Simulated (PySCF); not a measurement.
**C2H6NSi (SMILES [N]=CC[SiH3]): CASSCF(3,3)/cc-pVDZ**

Aim: the vertical doublet–quartet gap of C2H6NSi at CASSCF(3,3)/cc-pVDZ, from 2 runs. The job is set up through a Python script.

The calculation is run with PySCF 2.14.0.

2 further runs of the same task are left out: 2 set aside as unsound or not needed.

## 1. The molecule

The species is C2H6NSi (10 atoms), meant as a doublet with charge 0. As SMILES, `[N]=CC[SiH3]`. The shape is that of a GFN2-xTB optimisation.

Bond lengths: N1–C2 1.220 Å, C2–C3 1.502 Å, C3–Si4 1.914 Å, C2–H5 1.101 Å, C3–H6 1.090 Å, C3–H7 1.089 Å, Si4–H8 1.459 Å, Si4–H9 1.465 Å, Si4–H10 1.463 Å. Some angles: N1–C2–C3 127.6°, C2–C3–Si4 109.7°, N1–C2–H5 120.5°, C3–C2–H5 112.0°, C2–C3–H6 109.0°, C2–C3–H7 108.9°, Si4–C3–H6 110.2°, Si4–C3–H7 110.4°, C3–Si4–H8 109.3°, C3–Si4–H9 108.1°.

## 2. The energy at CASSCF(3,3)/cc-pVDZ

run.py reads:

```python
import numpy
from pyscf import gto, scf, mp, mcscf

mol = gto.M(
    atom='''
N     -1.116690     0.480680    -2.135060
C     -0.663970     0.844300    -1.061680
C      0.575350     0.345840    -0.374370
Si     0.094560    -0.872990     1.020630
H     -1.184580     1.611640    -0.467420
H      1.118220     1.195840     0.038760
H      1.210640    -0.149100    -1.107830
H     -0.590990    -2.022380     0.440270
H     -0.779860    -0.168030     1.961250
H      1.337340    -1.265800     1.685450
''',
    verbose=4,
    basis='cc-pvdz',
    spin=1,
    max_memory=1860,
)

mf = scf.ROHF(mol)
mf.conv_tol = 1e-10
mf.kernel()
if not mf.converged:
    mf = mf.newton().run(mf.mo_coeff, mf.mo_occ)

pt = mp.MP2(scf.addons.convert_to_uhf(mf)).run()
noons, natorbs = mcscf.addons.make_natural_orbitals(pt)
print('natural occupations', numpy.round(noons[:40], 4))
cas = mcscf.CASSCF(mf, 3, 3)
cas.fix_spin_(ss=0.75)
cas.natorb = True
cas.kernel(natorbs)
energy = cas.e_tot
print('E(%s) = %.9f' % ('CASSCF', energy))
```

Run with:

```bash
$ OMP_NUM_THREADS=1 python run.py
```

Output:

```text
PySCF version 2.14.0

[... 72 lines left out ...]
converged SCF energy = -422.564345798359
[... 34 lines left out ...]
sorting_mo_energy = False
[... 22 lines left out ...]
1-step CASSCF converged in   4 macro ( 35 JK  11 micro) steps
[... 2 lines left out ...]
Natural orbital (expansion on meta-Lowdin AOs) in CAS space
[... 10 lines left out ...]
CASSCF energy = -422.595279995906
[... 1 line left out ...]
E(CASSCF) = -422.595279996
```

Run time: 10 s. Hardware: 1 thread of Arm Neoverse V1, shared host; peak memory 0.31 GiB.

## 3. The quartet, same level

input.xyz reads:

```xyz
10

N     -1.116690     0.480680    -2.135060
C     -0.663970     0.844300    -1.061680
C      0.575350     0.345840    -0.374370
Si     0.094560    -0.872990     1.020630
H     -1.184580     1.611640    -0.467420
H      1.118220     1.195840     0.038760
H      1.210640    -0.149100    -1.107830
H     -0.590990    -2.022380     0.440270
H     -0.779860    -0.168030     1.961250
H      1.337340    -1.265800     1.685450
```

run.py reads:

```python
import numpy
from pyscf import gto, scf, mp, mcscf

molecule = gto.M(
    atom='input.xyz',
    verbose=4,
    spin=3,
    charge=0,
    basis='cc-pvdz',
    max_memory=1860,
)

calc0 = molecule.ROHF()
calc0.conv_tol = 1e-10
calc0.kernel()
if not calc0.converged:
    calc0 = calc0.newton().run(calc0.mo_coeff, calc0.mo_occ)

pt = mp.MP2(scf.addons.convert_to_uhf(calc0)).run()
noons, natorbs = mcscf.addons.make_natural_orbitals(pt)
print('natural occupations', numpy.round(noons[:40], 4))
cas = mcscf.CASSCF(calc0, 3, 3)
cas.fix_spin_(ss=3.75)
cas.natorb = True
cas.kernel(natorbs)
e_final = cas.e_tot
print('E(%s) = %.9f' % ('CASSCF', e_final))
```

Run with:

```bash
$ OMP_NUM_THREADS=1 python run.py
```

Output:

```text
PySCF version 2.14.0

[... 82 lines left out ...]
converged SCF energy = -422.400236537998
[... 34 lines left out ...]
sorting_mo_energy = False
[... 18 lines left out ...]
1-step CASSCF converged in   2 macro ( 12 JK   4 micro) steps
[... 2 lines left out ...]
Natural orbital (expansion on meta-Lowdin AOs) in CAS space
[... 9 lines left out ...]
CASSCF energy = -422.400236537979
[... 1 line left out ...]
E(CASSCF) = -422.400236538
```

Run time: 7.8 s. Hardware: 1 thread of Arm Neoverse V1, shared host; peak memory 0.31 GiB.

## 4. Summary of results

Level: CASSCF(3,3)/cc-pVDZ.

| quantity | value |
| --- | --- |
| doublet: total energy | -422.59528 Eh |
| doublet: dipole moment (Hartree–Fock density) | 2.74 D |
| quartet: total energy | -422.40024 Eh |
| quartet: dipole moment (Hartree–Fock density) | 1.72 D |
| vertical energy of the quartet above the doublet | 5.307 eV |

At this shape the quartet lies 5.31 eV (512 kJ/mol) above the doublet. Mulliken charges (doublet) of the mean-field density run from -0.25 on C3 to +0.55 on Si4; they depend strongly on the basis.
